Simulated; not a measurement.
# GdRh3B: the cost of one run

Program: an electronic-structure code. Level of theory: DFT PBE+U (U_eff = 6 eV on Gd 4f), scalar-relativistic, plane waves, PAW. These are calculated values, not measurements.

These runs use a low cutoff (300 eV) and a coarse mesh on purpose, to show what cheap settings give: their numbers aren't properties of the material.

### 1 The starting structure

Symmetry: Pm-3m, No. 221, cubic system. The conventional cell has a = 4.183 Å, b = 4.183 Å, c = 4.183 Å, α = 90.00°, β = 90.00°, γ = 90.00°. Gd (site symmetry m-3m) has 12 Rh at 2.96 Å as nearest neighbours. Around B (site symmetry m-3m) lie 6 Rh at 2.09 Å. Around Rh (site symmetry 4/mmm) lie 2 B at 2.09 Å.

Structure file:

```
Gd B Rh
1.0
     4.18300    0.00000    0.00000
     0.00000    4.18300    0.00000
     0.00000    0.00000    4.18300
Gd B Rh
1 1 3
Cartesian
  0.0000 0.0000 0.0000
  2.0915 2.0915 2.0915
  0.0000 2.0915 2.0915
  2.0915 0.0000 2.0915
  2.0915 2.0915 0.0000
```

The moments start at Gd 7.00 μB.

### 2 At the starting volume (PBE+U, 4×4×4 mesh)

input.yaml

```yaml
crystal:
  lattice:
    - [4.183, 0.0, 0.0]
    - [0.0, 4.183, 0.0]
    - [0.0, 0.0, 4.183]
  atoms:
    - { symbol: Gd, position: [0.0, 0.0, 0.0], spin: 7.0 }
    - { symbol: B, position: [0.5, 0.5, 0.5] }
    - { symbol: Rh, position: [0.0, 0.5, 0.5] }
    - { symbol: Rh, position: [0.5, 0.0, 0.5] }
    - { symbol: Rh, position: [0.5, 0.5, 0.0] }
basis:
  ecutwfc: 300
  ecutrho_ratio: 4
kpoints:
  mp_grid: { grid: [4, 4, 4] }
hamiltonian:
  xc: pbe
  hubbard: { sites: [{ species: Gd, l: f, u_eff: 6.0 }] }
scf:
  occupations: { method: gaussian, width: 0.05 }
output:
  forces: true
  stress: true
  eigenvalues: true
  populations: true
  hubbard: { sites: [{ species: Gd, l: f }] }
magnetization:
  spin_polarized: true
```

Launch:

```console
$ dft run input.yaml --threads 2 --pin off --max-ram 5120MiB --backend cpu --events-out ev --progress --plain --runs-dir out
```

Q: Estimate wall time and peak memory on 2 threads of Arm Neoverse N1, shared host.

About 6.4 s, with a peak of 0.44 GiB.
